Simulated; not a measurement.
# ZrTi7N8: levels at named points, part 4 of 4

Aim: the gap, band edges and levels at named points of ZrTi7N8.

DFT PBEsol, scalar-relativistic, plane waves, PAW. Earlier steps stand in the parts before.

## (5) The run at PBEsol

input.yaml reads:

```yaml
crystal:
  lattice:
    - [-4.255194901, -4.255194901, 0.0]
    - [0.0, -4.255194901, 4.255194901]
    - [-4.255194901, 0.0, 4.255194901]
  atoms:
    - { symbol: Zr, position: [0.5, 0.0, 0.0] }
    - { symbol: Ti, position: [0.0, 0.0, 0.0] }
    - { symbol: Ti, position: [0.5, 0.5, 0.0] }
    - { symbol: Ti, position: [0.0, 0.5, 0.0] }
    - { symbol: Ti, position: [0.5, 0.0, 0.5] }
    - { symbol: Ti, position: [0.0, 0.0, 0.5] }
    - { symbol: Ti, position: [0.5, 0.5, 0.5] }
    - { symbol: Ti, position: [0.0, 0.5, 0.5] }
    - { symbol: "N", position: [0.75, 0.25, 0.25] }
    - { symbol: "N", position: [0.243633359, 0.256366641, 0.256366641] }
    - { symbol: "N", position: [0.756366641, 0.743633359, 0.256366641] }
    - { symbol: "N", position: [0.243633359, 0.743633359, 0.256366641] }
    - { symbol: "N", position: [0.756366641, 0.256366641, 0.743633359] }
    - { symbol: "N", position: [0.243633359, 0.256366641, 0.743633359] }
    - { symbol: "N", position: [0.756366641, 0.743633359, 0.743633359] }
    - { symbol: "N", position: [0.25, 0.75, 0.75] }
basis:
  ecutwfc: 420
kpoints:
  mp_grid: { grid: [8, 8, 8] }
  band_path: { path: [[0.0, 0.0, 0.0], [0.0, -0.5, -0.5]], npoints: 1 }
hamiltonian:
  xc: pbesol
scf:
  occupations: { method: gaussian, width: 0.1 }
  n_extra_bands: 11
output:
  forces: true
  stress: true
  eigenvalues: true
  write_density: true
  write_potential: true
  elf: true
  volumetric_format: npy
```

The run is started by

```
> dft run input.yaml --threads 4 --pin off --max-ram 10240MiB --backend cpu --events-out ev --progress --plain --runs-dir out
```

Log:

```text
Warning: RAYON_NUM_THREADS=4 ignored (pool sized by the plan → 4); use --threads N
scf.n_extra_bands = 11 over 68 filled bands (N_el = 136.0): the run solves 79 bands
Engine: dft, aarch64-unknown-linux-gnu
Pseudopotentials: kind: paw
Pseudopotential: Zr, paw, valence charge 12, recommended cutoff 420 eV (normal), Zr.paw
Pseudopotential: Ti, paw, valence charge 12, recommended cutoff 420 eV (normal), Ti.paw
Pseudopotential: N, paw, valence charge 5, recommended cutoff 420 eV (normal), N.paw
Functional definition: PBEsol
  exchange = pbesol_x
  correlation = pbesol_c
Crystal: 16 atoms, lattice volume = 154.095 Å³
Basis set: ecut = 420 eV, 2975 PW (Γ), exchange–correlation on 90×90×90 points (8 copies of the dense FFT grid, shifted against one another)
Bands: 79, of which v1, the nominal top of the filled ones, is band 68 counted from 1 (67 counted from 0)
Symmetry: 48 space group operations
Space group: Fm-3m (ITA 225), of the structure as read, at distance tolerance 5.4e-5 Å
k-points: 29 of 512
Non-local potential: Zr, projectors of the file, l = 0: 3, l = 1: 2, l = 2: 2, l = 3: 2
Non-local potential: Ti, projectors of the file, l = 0: 3, l = 1: 2, l = 2: 3, l = 3: 1
Non-local potential: N, projectors of the file, l = 0: 2, l = 1: 2, l = 2: 1
PAW form: soft (Blöchl's): semilocal exchange-correlation on the pseudo side does not see the compensation charge
PAW frozen core: Zr, regenerated for the run's functional, and the local potential with it (the file was generated under x = pbe(κ = 0.804, μ = 0.2195149727645171), c = pbe(β = 0.06672455060314922))
PAW frozen core: Ti, regenerated for the run's functional, and the local potential with it (the file was generated under x = pbe(κ = 0.804, μ = 0.2195149727645171), c = pbe(β = 0.06672455060314922))
PAW frozen core: N, regenerated for the run's functional, and the local potential with it (the file was generated under x = pbe(κ = 0.804, μ = 0.2195149727645171), c = pbe(β = 0.06672455060314922))
PAW one-centre angular grid: Zr, 590 points (default); XC on 64 Gauss nodes
PAW one-centre angular grid: Ti, 590 points (default); XC on 64 Gauss nodes
PAW one-centre angular grid: N, 110 points (default); XC on 64 Gauss nodes
Initial density: superposition of atomic densities (neutral atoms: chi_scale 0, normalization atom), corrected by the library's trained network
Initial wavefunctions: pseudopotential atomic-orbital guess
Functional: x = pbesol(κ = 0.804, μ = 0.12345679012345678), c = pbesol(β = 0.046)
SCF iter   1: F=—  HF=-24504.128965 eV  |F-HF|=—  |Δ(HF+E_count)|=         —  Δρ=1.37e-2  dr2=2.80e-1  ethr=1.77e-3  ⟨swp⟩=4.0  Hψ=8342  notcnv=0
preconditioner: auto → Kerker (q_TF=auto, 2.672 Å⁻¹)  [metal: Δε(μ)=0.003 eV  Ē_g=8.121 eV  σ=0.100 eV  W_gap=0.01  n_scr=58 (ndim 8)  ℏωp=25.4 eV  f_vac=0.000  D(μ)=7.94/eV (n_scr^D=64)]
SCF iter   2: F=—  HF=-24504.061993 eV  |F-HF|=—  |Δ(HF+E_count)|=   6.70e-2  Δρ=4.25e-3  dr2=2.66e-2  ethr=2.06e-4  ⟨swp⟩=2.0  Hψ=3623  notcnv=0  defer=16
SCF iter   3: F=—  HF=-24504.055486 eV  |F-HF|=—  |Δ(HF+E_count)|=   6.51e-3  Δρ=1.00e-3  dr2=9.29e-4  ethr=1.96e-5  ⟨swp⟩=2.0  Hψ=3238  notcnv=0  defer=16
SCF iter   4: F=—  HF=-24504.055431 eV  |F-HF|=—  |Δ(HF+E_count)|=   5.50e-5  Δρ=1.96e-4  dr2=3.85e-5  ethr=6.83e-7  ⟨swp⟩=2.4  Hψ=3621  notcnv=0  defer=16
SCF iter   5: F=—  HF=-24504.055568 eV  |F-HF|=—  |Δ(HF+E_count)|=   1.37e-4  Δρ=4.78e-5  dr2=2.65e-6  ethr=2.83e-8  ⟨swp⟩=2.4  Hψ=3983  notcnv=0  defer=16
SCF iter   6: F=-24504.055568 eV  HF=-24504.055568 eV  |F-HF|=3.10e-8  |Δ(HF+E_count)|=   3.48e-7  Δρ=8.04e-6  dr2=8.25e-8  ethr=7.35e-11  ⟨swp⟩=12.7  Hψ=15983  notcnv=0
SCF 1 converged in 6 iterations: F = -24504.055568 eV  dr2 = 8.25e-8
NSCF: frozen V_eff on 2 k-points
SCF converged after 6 iterations
Free energy (F): -24504.055568 eV
Harris-Foulkes:  -24504.055568 eV  (|F-HF|=3.10e-8)
Internal energy: -24504.016548 eV  (E = F + TS)
E sigma→0 (E₀):  -24504.036058 eV
Entropy (-TS):   -0.039021 eV (-2.439 meV/atom)
Fermi energy:    17.489433 eV
--- Per-component energies (eV) ---
  E_band       = -618.131477
  E_kinetic    = 3318.448935
  E_local      = -6059.169138  (includes V_loc(G=0)·N_el)
  E_nonlocal   = 493.606212
  E_hartree    = 2362.763587
  E_xc         = -1335.037254
  E_vxc        = -1677.990172  (∫ρ·V_xc dr)
  E_paw        = -11031.147991  (= ΣΔE_a)
  E_vpaw       = -1418.566937  (= ΣTr[D̂ρ^β])
  E_aug_tail   = 0.001570  (compensation charges beyond the density's cutoff)
  E_ewald      = -12254.848670
  E_core_change = 1.366201  (= ΣΔE_core)
  E_smearing   = -0.039021  (= −TS)
  E_closure    = 0.000000  (closes the sum)
  Σ components = -24504.055568   (vs F -24504.055568, Δ=0.00e0)
--- Forces (eV/Å), atoms counted from 1 ---
  atom   1  Zr    -0.00000000     0.00000000    -0.00000000
  atom   2  Ti    -0.00000000     0.00000000    -0.00000000
  atom   3  Ti    -0.00000000    -0.00000000     0.00000000
  atom   4  Ti    -0.00000000    -0.00000000    -0.00000000
  atom   5  Ti    -0.00000000     0.00000000     0.00000000
  atom   6  Ti    -0.00000000     0.00000000    -0.00000000
  atom   7  Ti    -0.00000000    -0.00000000     0.00000000
  atom   8  Ti    -0.00000000     0.00000000     0.00000000
  atom   9  N      0.00000000    -0.00000000     0.00000000
  atom  10  N      0.00000000     0.00000000    -0.00054972
  atom  11  N      0.00054972    -0.00000000     0.00000000
  atom  12  N     -0.00000000    -0.00054972     0.00000000
  atom  13  N      0.00000000     0.00054972     0.00000000
  atom  14  N     -0.00054972     0.00000000     0.00000000
  atom  15  N     -0.00000000    -0.00000000     0.00054972
  atom  16  N     -0.00000000     0.00000000    -0.00000000
  max |Σ_I F_I| component: 1.37e-18 eV/Å
--- Stress (GPa, compression-positive) ---
        0.004430      -0.000000      -0.000000
        0.000000       0.004430       0.000000
       -0.000000      -0.000000       0.004430
  P = ⅓ Tr σ = 0.0044 GPa (0.044 kbar)
--- Band table (eV; the first three rows and the last of 29) ---
  k-point 0: bands = ["-40.0494", "-39.9752", "-39.9752", "-39.9752", "-39.9441", "-39.9441", "-39.8641", "-31.3514", "-16.8196", "-16.7606", "-16.7606", "-16.7606", "-16.6285", "-16.6285", "-16.6285", "-16.3771", "-16.3771", "-16.3771", "-16.2901", "-16.2901", "-16.2901", "-16.2323", "-16.2323", "-16.2264", "-16.2264", "-16.2264", "-16.1516", "-16.1516", "-16.1516", "-9.7359", "-9.7359", "-9.7359", "0.4540", "1.6817", "1.6817", "1.8983", "2.9454", "3.0955", "3.0955", "3.0955", "9.2338", "9.2338", "9.2338", "9.5771", "11.6270", "11.6270", "11.8228", "11.8228", "11.8228", "11.9670", "11.9670", "11.9670", "11.9740", "11.9740", "11.9740", "14.1405", "14.1405", "14.1405", "14.2437", "14.2437", "14.2437", "14.4229", "14.4229", "14.4229", "15.3772", "15.3772", "15.3772", "16.8747", "16.8747", "16.8747", "18.1577", "18.1577", "19.0955", "19.0955", "19.1326", "19.1748", "19.1748", "19.1748", "19.4163"]
  k-point 1: bands = ["-40.0464", "-39.9777", "-39.9741", "-39.9741", "-39.9453", "-39.9453", "-39.8646", "-31.3516", "-16.8052", "-16.7493", "-16.7493", "-16.7427", "-16.6279", "-16.6168", "-16.6168", "-16.3833", "-16.3833", "-16.3715", "-16.3014", "-16.2905", "-16.2905", "-16.2437", "-16.2437", "-16.2322", "-16.2299", "-16.2299", "-16.1735", "-16.1542", "-16.1542", "-9.7439", "-9.7382", "-9.7382", "0.5368", "1.7282", "1.7282", "1.9353", "2.8688", "2.9926", "3.0380", "3.0380", "9.3455", "9.3455", "9.4088", "9.7237", "11.6292", "11.6292", "11.7839", "11.8205", "11.8205", "11.9614", "12.0030", "12.0030", "12.0349", "12.0422", "12.0422", "13.5628", "13.5628", "13.7258", "14.0168", "14.2208", "14.2208", "14.8859", "14.8859", "14.9075", "14.9650", "15.0466", "15.0466", "16.9949", "16.9949", "17.0992", "18.4845", "18.4845", "19.0064", "19.0064", "19.0911", "19.0911", "19.1978", "19.2152", "19.2987"]
  k-point 2: bands = ["-40.0380", "-39.9851", "-39.9707", "-39.9707", "-39.9487", "-39.9487", "-39.8658", "-31.3520", "-16.7683", "-16.7187", "-16.7187", "-16.6913", "-16.6260", "-16.5855", "-16.5855", "-16.4015", "-16.4015", "-16.3554", "-16.3334", "-16.2895", "-16.2895", "-16.2812", "-16.2812", "-16.2486", "-16.2336", "-16.2336", "-16.2320", "-16.1602", "-16.1602", "-9.7632", "-9.7439", "-9.7439", "0.7764", "1.8602", "1.8602", "2.0418", "2.5659", "2.8154", "2.8803", "2.8803", "9.6651", "9.6651", "9.8550", "10.1766", "11.5079", "11.5079", "11.6728", "11.9127", "11.9127", "11.9561", "12.1117", "12.1117", "12.2138", "12.2503", "12.2503", "12.9542", "12.9542", "13.0954", "13.6979", "13.8560", "13.8560", "14.0043", "14.3838", "14.3838", "15.5646", "15.5646", "15.5979", "17.2514", "17.2514", "17.4550", "18.5251", "18.5251", "18.6655", "18.8616", "18.8616", "19.2038", "19.2642", "19.2788", "19.2788"]
  k-point 28: bands = ["-39.9985", "-39.9985", "-39.9808", "-39.9759", "-39.9530", "-39.9530", "-39.8683", "-31.3529", "-16.6004", "-16.6004", "-16.5926", "-16.5724", "-16.5272", "-16.5085", "-16.5051", "-16.5050", "-16.5050", "-16.4373", "-16.4154", "-16.4154", "-16.3187", "-16.3144", "-16.2951", "-16.2839", "-16.2816", "-16.2816", "-16.2278", "-16.2278", "-16.1927", "-9.7786", "-9.7786", "-9.7644", "1.7489", "1.9618", "1.9805", "1.9805", "2.2876", "2.4806", "2.5735", "2.5735", "10.8015", "10.8015", "10.9073", "10.9474", "11.0565", "11.0565", "11.1130", "11.2157", "11.9363", "11.9711", "12.2159", "12.2497", "12.2497", "12.3681", "12.3681", "12.5282", "12.8759", "12.9622", "13.0001", "13.0001", "13.1398", "13.2123", "13.3505", "13.3505", "16.8566", "16.8946", "16.8946", "16.9195", "18.3687", "18.3687", "18.5106", "18.5247", "18.6465", "18.6903", "18.7743", "18.7743", "19.1299", "19.1429", "19.1429"]
```

Run time: 7 s. Hardware: 4 threads of Arm Neoverse V2, shared host; peak memory 0.81 GiB.

Levels at named points, in eV from the top of the last band filled by count:

```csv
point,band 66,band 67,band 68,band 69,band 70,band 71
Γ,-2.94,-2.94,-1.45,-1.45,-1.45,-0.16
top*,-2.88,0.00,0.00,0.02,0.09,0.12
```

* Points where the relaxation's level has its edges, typed into the path; another level's edges can lie beside them.

## (6) The ladder

```csv
level,k mesh,gap (eV),least direct gap (eV),top at,bottom at,CPU time (s)
PBEsol,8×8×8,0.00,0.00,"(0.00, -0.50, -0.50)",Γ,27
```

Gaps are by band count over the mesh and the named points; a gap of 0 means that the bands overlap or touch.

## (7) Results

What follows sums up all 4 parts. Changes of volume or cell count from the first structure of part 1.

| quantity | value |
| --- | --- |
| relaxed cell (conventional) | a = 8.510 Å, b = 8.510 Å, c = 8.510 Å, α = 90.00°, β = 90.00°, γ = 90.00° |
| space group (0.01 Å) | Fm-3m (No. 225) |
| volume | 9.63 Å³/atom |
| formation energy (elements from runs with the same settings, not shown) | -1.90 eV/atom |
| gap, PBEsol | 0.00 eV |

What this shows: The relaxed volume is 2.0 % smaller than at the start. At PBEsol the bands touch or overlap.
